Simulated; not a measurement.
# HfGe: under pressure

This session takes HfGe and sets out to follow cell and modes under pressure.

Method: DFT LDA, scalar-relativistic, plane waves, PAW.

3 further runs of the same task are left out: 3 set aside as unsound or not needed.

### Step 1. Starting point

Symmetry: F-43m, No. 216, cubic system. The conventional cell has a = 5.958 Å, b = 5.958 Å, c = 5.958 Å, α = 90.00°, β = 90.00°, γ = 90.00°. Hf (site symmetry -43m) has 4 Ge at 2.58 Å as nearest neighbours. Ge (site symmetry -43m) is surrounded by 4 Hf at 2.58 Å.

Structure file:

```cif
data_structure
_symmetry_space_group_name_H-M 'P 1'
_symmetry_Int_Tables_number 1
_cell_length_a 4.2130
_cell_length_b 4.2130
_cell_length_c 4.2130
_cell_angle_alpha 60.000
_cell_angle_beta 60.000
_cell_angle_gamma 60.000
_cell_volume 52.88
loop_
_atom_site_label
_atom_site_type_symbol
_atom_site_fract_x
_atom_site_fract_y
_atom_site_fract_z
_atom_site_occupancy
Hf1 Hf 0.00000 0.00000 0.00000 1
Ge1 Ge 0.25000 0.25000 0.25000 1
```

The cell was made up by rule, so the compound may not exist in this form.

It is the result of an earlier relaxation at this level (volume 26.44 Å³/atom; gap on the mesh: 0.02 eV).

The cell was built by a swap of Si by Hf in SiGe; it need not be the stable form of this composition.

### Step 2. The cell under 4 GPa

At a set pressure the run lowers the enthalpy E + PV, so the energy alone may rise along the way.

Input file input.yaml:

```yaml
crystal:
  lattice:
    - [0.0, 2.9790741012, 2.9790741012]
    - [2.9790741012, 0.0, 2.9790741012]
    - [2.9790741012, 2.9790741012, 0.0]
  atoms:
    - { symbol: Hf, position: [0.0, 0.0, 0.0] }
    - { symbol: Ge, position: [0.25, 0.25, 0.25] }
basis:
  ecutwfc: 420
kpoints:
  mp_grid: { grid: [12, 12, 12] }
hamiltonian:
  xc: lda
scf:
  occupations: { method: gaussian, width: 0.1 }
output:
  forces: true
  stress: true
  eigenvalues: true
relax:
  adjacent_minimum: "off"
  f_tol: 0.001
  max_steps: 60
  cell: { stress_tol: 0.02, p_target: 4.0 }
```

The program printed:

```text
Warning: RAYON_NUM_THREADS=1 ignored (pool sized by the plan → 1); use --threads N
Engine: dft, x86_64-unknown-linux-gnu
Pseudopotentials: kind: paw
Pseudopotential: Hf, paw, valence charge 26, recommended cutoff 420 eV (normal), Hf.paw
Pseudopotential: Ge, paw, valence charge 14, recommended cutoff 420 eV (normal), Ge.paw
Functional definition: SPW92
  exchange = slater_x
  correlation = pw_c
Crystal: 2 atoms, lattice volume = 52.878 Å³
Basis set: ecut = 420 eV, 1037 PW (Γ)
Bands: 24, of which v1, the nominal top of the filled ones, is band 20 counted from 1 (19 counted from 0)
Symmetry: 24 space group operations
Space group: F-43m (ITA 216), of the structure as read, at distance tolerance 3.8e-5 Å
k-points: 72 of 1728 (time reversal used)
Non-local potential: Hf, projectors of the file, l = 0: 3, l = 1: 2, l = 2: 2, l = 3: 3
Non-local potential: Ge, projectors of the file, l = 0: 2, l = 1: 2, l = 2: 3, l = 3: 1
PAW form: soft (Blöchl's): semilocal exchange-correlation on the pseudo side does not see the compensation charge
PAW frozen core: Hf, regenerated for the run's functional, and the local potential with it (the file was generated under x = pbe(κ = 0.804, μ = 0.2195149727645171), c = pbe(β = 0.06672455060314922))
PAW frozen core: Ge, regenerated for the run's functional, and the local potential with it (the file was generated under x = pbe(κ = 0.804, μ = 0.2195149727645171), c = pbe(β = 0.06672455060314922))
PAW one-centre angular grid: Hf, 590 points (default); XC on 64 Gauss nodes
PAW one-centre angular grid: Ge, 590 points (default); XC on 64 Gauss nodes
Initial density: superposition of atomic densities (neutral atoms: chi_scale 0, normalization atom), corrected by the library's trained network
Initial wavefunctions: pseudopotential atomic-orbital guess
Functional: x = slater, c = lda
SCF iter   1: F=—  HF=-19691.747459 eV  |F-HF|=—  |Δ(HF+E_count)|=         —  Δρ=5.97e-3  dr2=2.31e-2  ethr=1.77e-3  ⟨swp⟩=4.6  Hψ=6200  notcnv=0
preconditioner: auto → none  [insulator: Δε(μ)=0.098 eV  Ē_g=18.742 eV  σ=0.100 eV  W_gap=0.51  n_scr=14 (ndim 8)  ℏωp=31.5 eV  f_vac=0.032  D(μ)=0.17/eV (n_scr^D=0)  ε∞_Penn≈3.8]
SCF iter   2: F=—  HF=-19691.740706 eV  |F-HF|=—  |Δ(HF+E_count)|=   6.75e-3  Δρ=2.37e-3  dr2=1.79e-3  ethr=5.78e-5  ⟨swp⟩=2.2  Hψ=2690  notcnv=0
SCF iter   3: F=—  HF=-19691.740393 eV  |F-HF|=—  |Δ(HF+E_count)|=   3.12e-4  Δρ=8.32e-4  dr2=2.49e-4  ethr=4.47e-6  ⟨swp⟩=2.0  Hψ=2873  notcnv=0
SCF iter   4: F=—  HF=-19691.740316 eV  |F-HF|=—  |Δ(HF+E_count)|=   7.78e-5  Δρ=3.16e-4  dr2=2.57e-5  ethr=6.22e-7  ⟨swp⟩=2.0  Hψ=2880  notcnv=0
SCF iter   5: F=—  HF=-19691.740315 eV  |F-HF|=—  |Δ(HF+E_count)|=   9.65e-7  Δρ=3.21e-5  dr2=4.45e-7  ethr=6.42e-8  ⟨swp⟩=2.8  Hψ=3268  notcnv=0
SCF iter   6: F=-19691.740314 eV  HF=-19691.740315 eV  |F-HF|=3.43e-8  |Δ(HF+E_count)|=   2.04e-7  Δρ=1.28e-5  dr2=5.37e-8  ethr=2.50e-10  ⟨swp⟩=5.6  Hψ=7742  notcnv=0
SCF 1 converged in 6 iterations: F = -19691.740314 eV  dr2 = 5.37e-8
relax step   1: F+E_penalty+E_count = -19691.74031447 eV  Δ(F+E_penalty+E_count) = +0.000e0 eV  max|allowed force component| = 2.059e-16 eV/Å  Δτ_max = 0.0000 Å  P = -0.000 GPa  Ω = 52.878 Å³  (6 SCF iters, dr2 threshold 1.00e-7 eV, accepted)
Crystal: 2 atoms, lattice volume = 48.794 Å³
Basis set: ecut = 420 eV, 941 PW (Γ)
Initial density: handed on by an earlier stage of this run
Initial wavefunctions: those handed on with the density
iter 1 solved again at ethr=3.04e-5 eV; its pass at ethr=3.10e-3 eV (dr2=1.21e-2 eV) is discarded
SCF iter   1: F=—  HF=-19691.663576 eV  |F-HF|=—  |Δ(HF+E_count)|=         —  Δρ=4.21e-3  dr2=1.19e-2  ethr=3.04e-5  ⟨swp⟩=1.0  Hψ=8644  notcnv=0
preconditioner: auto → none  [insulator: Δε(μ)=0.098 eV  Ē_g=18.799 eV  σ=0.100 eV  W_gap=0.51  n_scr=14 (ndim 8)  ℏωp=32.8 eV  f_vac=0.021  D(μ)=0.40/eV (n_scr^D=0)  ε∞_Penn≈4.0]
SCF iter   2: F=—  HF=-19691.660059 eV  |F-HF|=—  |Δ(HF+E_count)|=   3.52e-3  Δρ=1.77e-3  dr2=2.01e-3  ethr=2.98e-5  ⟨swp⟩=2.0  Hψ=3028  notcnv=0
SCF iter   3: F=—  HF=-19691.659362 eV  |F-HF|=—  |Δ(HF+E_count)|=   6.97e-4  Δρ=8.13e-4  dr2=2.26e-4  ethr=5.03e-6  ⟨swp⟩=2.0  Hψ=2883  notcnv=0
SCF iter   4: F=—  HF=-19691.659291 eV  |F-HF|=—  |Δ(HF+E_count)|=   7.17e-5  Δρ=2.52e-4  dr2=1.75e-5  ethr=5.64e-7  ⟨swp⟩=2.0  Hψ=2527  notcnv=0
SCF iter   5: F=—  HF=-19691.659296 eV  |F-HF|=—  |Δ(HF+E_count)|=   5.15e-6  Δρ=7.86e-5  dr2=1.46e-6  ethr=4.38e-8  ⟨swp⟩=2.0  Hψ=3068  notcnv=0
SCF iter   6: F=—  HF=-19691.659297 eV  |F-HF|=—  |Δ(HF+E_count)|=   9.07e-7  Δρ=1.61e-5  dr2=9.65e-8  ethr=5.00e-10  ⟨swp⟩=6.0  Hψ=8068  notcnv=0
SCF iter   7: F=-19691.659297 eV  HF=-19691.659297 eV  |F-HF|=2.02e-9  |Δ(HF+E_count)|=   8.84e-8  Δρ=3.43e-6  dr2=2.96e-9  ethr=2.41e-10  ⟨swp⟩=4.3  Hψ=6409  notcnv=0
SCF 2 converged in 7 iterations: F = -19691.659297 eV  dr2 = 2.96e-9
relax step   2: F+E_penalty+E_count = -19691.65929667 eV  Δ(F+E_penalty+E_count) = +8.102e-2 eV  max|allowed force component| = 2.244e-16 eV/Å  Δτ_max = 0.0000 Å  P = +6.826 GPa  Ω = 48.794 Å³  energy of the carried Pulay correction = +6.465e-4 eV  (7 SCF iters, dr2 threshold 2.00e-7 eV, accepted)
Crystal: 2 atoms, lattice volume = 50.406 Å³
Basis set: ecut = 420 eV, 965 PW (Γ)
iter 1 solved again at ethr=6.05e-6 eV; its pass at ethr=3.10e-3 eV (dr2=2.42e-3 eV) is discarded
SCF iter   1: F=—  HF=-19691.713090 eV  |F-HF|=—  |Δ(HF+E_count)|=         —  Δρ=1.79e-3  dr2=2.36e-3  ethr=6.05e-6  ⟨swp⟩=1.0  Hψ=8559  notcnv=0
preconditioner: auto → Kerker (q_TF=auto, 2.625 Å⁻¹)  [metal: Δε(μ)=0.031 eV  Ē_g=18.798 eV  σ=0.100 eV  W_gap=0.17  n_scr=14 (ndim 8)  ℏωp=32.2 eV  f_vac=0.041  D(μ)=0.30/eV (n_scr^D=0)]
SCF iter   2: F=—  HF=-19691.712521 eV  |F-HF|=—  |Δ(HF+E_count)|=   5.69e-4  Δρ=9.40e-4  dr2=6.90e-4  ethr=5.89e-6  ⟨swp⟩=2.0  Hψ=1892  notcnv=0
SCF iter   3: F=—  HF=-19691.712306 eV  |F-HF|=—  |Δ(HF+E_count)|=   2.15e-4  Δρ=3.73e-4  dr2=9.33e-5  ethr=1.72e-6  ⟨swp⟩=2.0  Hψ=2880  notcnv=0
SCF iter   4: F=—  HF=-19691.712261 eV  |F-HF|=—  |Δ(HF+E_count)|=   4.41e-5  Δρ=1.64e-4  dr2=2.58e-5  ethr=2.33e-7  ⟨swp⟩=2.0  Hψ=2983  notcnv=0
SCF iter   5: F=—  HF=-19691.712264 eV  |F-HF|=—  |Δ(HF+E_count)|=   2.21e-6  Δρ=8.37e-5  dr2=5.45e-6  ethr=6.45e-8  ⟨swp⟩=3.0  Hψ=3629  notcnv=0
SCF iter   6: F=—  HF=-19691.712259 eV  |F-HF|=—  |Δ(HF+E_count)|=   4.22e-6  Δρ=4.29e-5  dr2=8.72e-7  ethr=1.36e-8  ⟨swp⟩=2.0  Hψ=3170  notcnv=0
SCF iter   7: F=-19691.712259 eV  HF=-19691.712259 eV  |F-HF|=5.42e-9  |Δ(HF+E_count)|=   7.91e-8  Δρ=1.14e-5  dr2=8.74e-8  ethr=5.00e-10  ⟨swp⟩=4.6  Hψ=6968  notcnv=0
SCF 3 converged in 7 iterations: F = -19691.712259 eV  dr2 = 8.74e-8
relax step   3: F+E_penalty+E_count = -19691.71225948 eV  Δ(F+E_penalty+E_count) = -5.296e-2 eV  max|allowed force component| = 2.180e-16 eV/Å  Δτ_max = 0.0000 Å  P = +3.828 GPa  Ω = 50.406 Å³  energy of the carried Pulay correction = +3.852e-4 eV  (7 SCF iters, dr2 threshold 2.00e-7 eV, accepted)
Crystal: 2 atoms, lattice volume = 50.310 Å³
iter 1 solved again at ethr=1.74e-8 eV; its pass at ethr=3.10e-3 eV (dr2=6.97e-6 eV) is discarded
SCF iter   1: F=—  HF=-19691.709951 eV  |F-HF|=—  |Δ(HF+E_count)|=         —  Δρ=1.04e-4  dr2=7.04e-6  ethr=1.74e-8  ⟨swp⟩=2.0  Hψ=8357  notcnv=0
preconditioner: auto → Kerker (q_TF=auto, 2.626 Å⁻¹)  [metal: Δε(μ)=0.046 eV  Ē_g=18.780 eV  σ=0.100 eV  W_gap=0.25  n_scr=14 (ndim 8)  ℏωp=32.3 eV  f_vac=0.036  D(μ)=0.32/eV (n_scr^D=0)]
SCF iter   2: F=—  HF=-19691.709949 eV  |F-HF|=—  |Δ(HF+E_count)|=   1.79e-6  Δρ=5.42e-5  dr2=1.90e-6  ethr=1.74e-8  ⟨swp⟩=2.3  Hψ=2285  notcnv=0
SCF iter   3: F=—  HF=-19691.709948 eV  |F-HF|=—  |Δ(HF+E_count)|=   5.89e-7  Δρ=2.14e-5  dr2=3.03e-7  ethr=4.75e-9  ⟨swp⟩=2.0  Hψ=2880  notcnv=0
SCF iter   4: F=-19691.709948 eV  HF=-19691.709948 eV  |F-HF|=2.29e-8  |Δ(HF+E_count)|=   1.52e-7  Δρ=8.75e-6  dr2=6.91e-8  ethr=1.85e-10  ⟨swp⟩=4.9  Hψ=6635  notcnv=0
SCF 4 converged in 4 iterations: F = -19691.709948 eV  dr2 = 6.91e-8
relax step   4: F+E_penalty+E_count = -19691.70994799 eV  Δ(F+E_penalty+E_count) = +2.311e-3 eV  max|allowed force component| = 2.596e-16 eV/Å  Δτ_max = 0.0000 Å  P = +3.993 GPa  Ω = 50.310 Å³  energy of the carried Pulay correction = +4.004e-4 eV  (4 SCF iters, dr2 threshold 7.40e-8 eV, accepted)
Initial wavefunctions: pseudopotential atomic-orbital guess (no wavefunctions were taken with the density)
iter 1 solved again at ethr=3.55e-8 eV; its pass at ethr=3.10e-3 eV (dr2=1.42e-5 eV) is discarded
SCF iter   1: F=—  HF=-19691.709542 eV  |F-HF|=—  |Δ(HF+E_count)|=         —  Δρ=4.60e-5  dr2=1.93e-7  ethr=3.55e-8  ⟨swp⟩=3.1  Hψ=11305  notcnv=0
preconditioner: auto → Kerker (q_TF=auto, 2.626 Å⁻¹)  [metal: Δε(μ)=0.045 eV  Ē_g=18.782 eV  σ=0.100 eV  W_gap=0.25  n_scr=14 (ndim 8)  ℏωp=32.3 eV  f_vac=0.038  D(μ)=0.32/eV (n_scr^D=0)]
SCF iter   2: F=—  HF=-19691.709540 eV  |F-HF|=—  |Δ(HF+E_count)|=   2.02e-6  Δρ=3.27e-5  dr2=2.19e-7  ethr=4.83e-10  ⟨swp⟩=3.0  Hψ=3551  notcnv=0
SCF iter   3: F=—  HF=-19691.709540 eV  |F-HF|=—  |Δ(HF+E_count)|=   3.12e-8  Δρ=1.74e-5  dr2=5.83e-8  ethr=4.83e-10  ⟨swp⟩=2.0  Hψ=2938  notcnv=0
SCF iter   4: F=—  HF=-19691.709540 eV  |F-HF|=—  |Δ(HF+E_count)|=   9.51e-9  Δρ=4.26e-6  dr2=6.02e-9  ethr=1.46e-10  ⟨swp⟩=2.0  Hψ=2644  notcnv=0
SCF iter   5: F=—  HF=-19691.709540 eV  |F-HF|=—  |Δ(HF+E_count)|=   4.26e-9  Δρ=1.49e-6  dr2=1.61e-9  ethr=1.51e-11  ⟨swp⟩=2.0  Hψ=3096  notcnv=0
SCF iter   6: F=—  HF=-19691.709540 eV  |F-HF|=—  |Δ(HF+E_count)|=  3.27e-10  Δρ=5.87e-7  dr2=2.92e-10  ethr=4.03e-12  ⟨swp⟩=2.2  Hψ=3128  notcnv=0
SCF iter   7: F=—  HF=-19691.709540 eV  |F-HF|=—  |Δ(HF+E_count)|=    0.00e0  Δρ=1.83e-7  dr2=2.94e-11  ethr=1.00e-12  ⟨swp⟩=2.0  Hψ=2301  notcnv=0
SCF iter   8: F=-19691.709540 eV  HF=-19691.709540 eV  |F-HF|=7.28e-12  |Δ(HF+E_count)|=    0.00e0  Δρ=3.93e-8  dr2=9.50e-13  ethr=1.00e-12  ⟨swp⟩=4.8  Hψ=8387  notcnv=0
SCF 5 converged in 8 iterations: F = -19691.709540 eV  dr2 = 9.50e-13
relax step   5: F+E_penalty+E_count = -19691.70954025 eV  Δ(F+E_penalty+E_count) = +4.077e-4 eV  max|allowed force component| = 2.828e-16 eV/Å  Δτ_max = 0.0000 Å  P = +3.995 GPa  Ω = 50.310 Å³  stress off target by 5.31e-3 GPa  SCF on the basis re-selected at this cell (its energy is not comparable with the rows above)  (8 SCF iters)
basis re-selected at this cell: Δ(F+E_penalty+E_count) = +4.077e-4 eV, ΔP = +0.001 GPa vs the last step (what re-selecting the basis moved, of the pressure what is left beyond the Pulay correction that the steps carried, after the strain that the cell walked since its last selection, with what the two solves' SCF thresholds leave and, on support functions, any second-order correction that the steps lacked; it is no measure of the basis error at this ecutwfc). This SCF's stress stands 5.31e-3 GPa from its target on what of the cell is left free (relax.cell.stress_tol is 2.00e-2 GPa) and its largest allowed force component is 2.83e-16 eV/Å (relax.f_tol is 1.00e-3 eV/Å): within both
SCF converged after 8 iterations
Free energy (F): -19691.709540 eV
Harris-Foulkes:  -19691.709540 eV  (|F-HF|=7.28e-12)
Internal energy: -19691.707924 eV  (E = F + TS)
E sigma→0 (E₀):  -19691.708732 eV
Entropy (-TS):   -0.001616 eV (-0.808 meV/atom)
Fermi energy:    11.312935 eV
--- Per-component energies (eV) ---
  E_band       = -283.909066
  E_kinetic    = 538.072160
  E_local      = -8811.210342  (includes V_loc(G=0)·N_el)
  E_nonlocal   = -811.196131
  E_hartree    = 4016.451114
  E_xc         = -373.045656
  E_vxc        = -331.966556  (∫ρ·V_xc dr)
  E_paw        = -8625.858346  (= ΣΔE_a)
  E_vpaw       = 1099.489289  (= ΣTr[D̂ρ^β])
  E_aug_tail   = 0.000307  (compensation charges beyond the density's cutoff)
  E_ewald      = -5629.286600
  E_core_change = 4.365569  (= ΣΔE_core)
  E_smearing   = -0.001616  (= −TS)
  E_closure    = 0.000000  (closes the sum)
  Σ components = -19691.709540   (vs F -19691.709540, Δ=0.00e0)
--- Forces (eV/Å), atoms counted from 1 ---
  atom   1  Hf    -0.00000000    -0.00000000    -0.00000000
  atom   2  Ge     0.00000000     0.00000000     0.00000000
  max |Σ_I F_I| component: 4.34e-16 eV/Å
--- Stress (GPa, compression-positive) ---
        3.994687       0.000000      -0.000000
       -0.000000       3.994687       0.000000
       -0.000000       0.000000       3.994687
  P = ⅓ Tr σ = 3.9947 GPa (39.947 kbar)
--- Band table (eV; the first three rows and the last of 72) ---
  k-point 0: bands = ["-50.8243", "-19.4969", "-19.4969", "-19.4969", "-11.8153", "-11.8153", "-11.8153", "-11.8142", "-11.8142", "-0.8617", "-0.8453", "-0.8453", "-0.8453", "-0.8258", "-0.8258", "-0.8258", "1.9569", "9.7986", "9.7986", "9.7986", "13.0890", "13.0890", "15.0612", "19.0754"]
  k-point 1: bands = ["-50.8242", "-19.5001", "-19.4973", "-19.4973", "-11.8173", "-11.8173", "-11.8172", "-11.8125", "-11.8125", "-0.8602", "-0.8449", "-0.8449", "-0.8448", "-0.8262", "-0.8262", "-0.8257", "2.0368", "9.6358", "9.8398", "9.8398", "13.0443", "13.0443", "15.3549", "18.5632"]
  k-point 2: bands = ["-50.8240", "-19.5088", "-19.4984", "-19.4984", "-11.8223", "-11.8198", "-11.8198", "-11.8110", "-11.8110", "-0.8567", "-0.8441", "-0.8441", "-0.8431", "-0.8275", "-0.8275", "-0.8257", "2.2643", "9.2577", "9.9455", "9.9455", "12.9652", "12.9652", "16.0387", "17.3771"]
  k-point 71: bands = ["-50.8227", "-19.5318", "-19.5250", "-19.5119", "-11.8417", "-11.8333", "-11.8326", "-11.8106", "-11.8075", "-0.8476", "-0.8397", "-0.8394", "-0.8337", "-0.8327", "-0.8311", "-0.8231", "3.9565", "8.9815", "9.0403", "11.0229", "11.5624", "13.3487", "13.7789", "14.8529"]
--- Relaxed structure (4 steps of the walk, 4 accepted, 1 SCFs on fresh bases) ---
  F+E_penalty+E_count = -19691.70954025 eV   max|allowed force component| = 2.828e-16 eV/Å   (the final SCF, on the basis selected at the relaxed cell)
  cell:  # Å, volume = 50.3102 Å³
    - [7.1335208460538254e-34, 2.930052757609077, 2.930052757609077]
    - [2.930052757609077, 1.0139790345462225e-32, 2.930052757609077]
    - [2.930052757609077, 2.930052757609077, 1.441990285309452e-32]
  atoms:
    - { symbol: Hf, position: [-7.272968425199238e-34, 2.2896382079330935e-33, 1.1798371000878762e-33] }
    - { symbol: Ge, position: [0.24999999999999997, 0.24999999999999997, 0.24999999999999997] }
```

Run time: 46 s. Hardware: 1 thread of an x86-64 CPU, shared host; peak memory 0.46 GiB.

The steps of the relaxation:

| step | energy from step 1 (eV/cell) | largest force component (eV/Å) | pressure (GPa) | volume (Å³) |
| --- | --- | --- | --- | --- |
| 1 | 0.0000 | 0.0000 | 0.00 | 52.88 |
| 2 | 0.0810 | 0.0000 | 6.83 | 48.79 |
| 3 | 0.0281 | 0.0000 | 3.83 | 50.41 |
| 4 | 0.0304 | 0.0000 | 3.99 | 50.31 |
| 5 | 0.0308 | 0.0000 | 3.99 | 50.31 |

Step 1 is the start. Step 5 repeats the geometry before it on a plane-wave basis chosen anew for that cell, so its energy need not be comparable with the rows above.

Lengths and angles in the start's conventional setting:

«Before» is this run's own start.

|  | before | after | change |
| --- | --- | --- | --- |
| a (Å) | 5.958 | 5.860 | -1.6 % |
| b (Å) | 5.958 | 5.860 | -1.6 % |
| c (Å) | 5.958 | 5.860 | -1.6 % |
| volume (Å³/atom) | 26.44 | 25.16 | -4.9 % |
| shortest distance (Å) | 2.580 | 2.538 | -1.6 % |
| space group (0.01 Å) | F-43m | F-43m | same |

Forces and stress were held to the start's 24 operations: a distortion of lower symmetry was not tested.

[end of part 1 of 2]
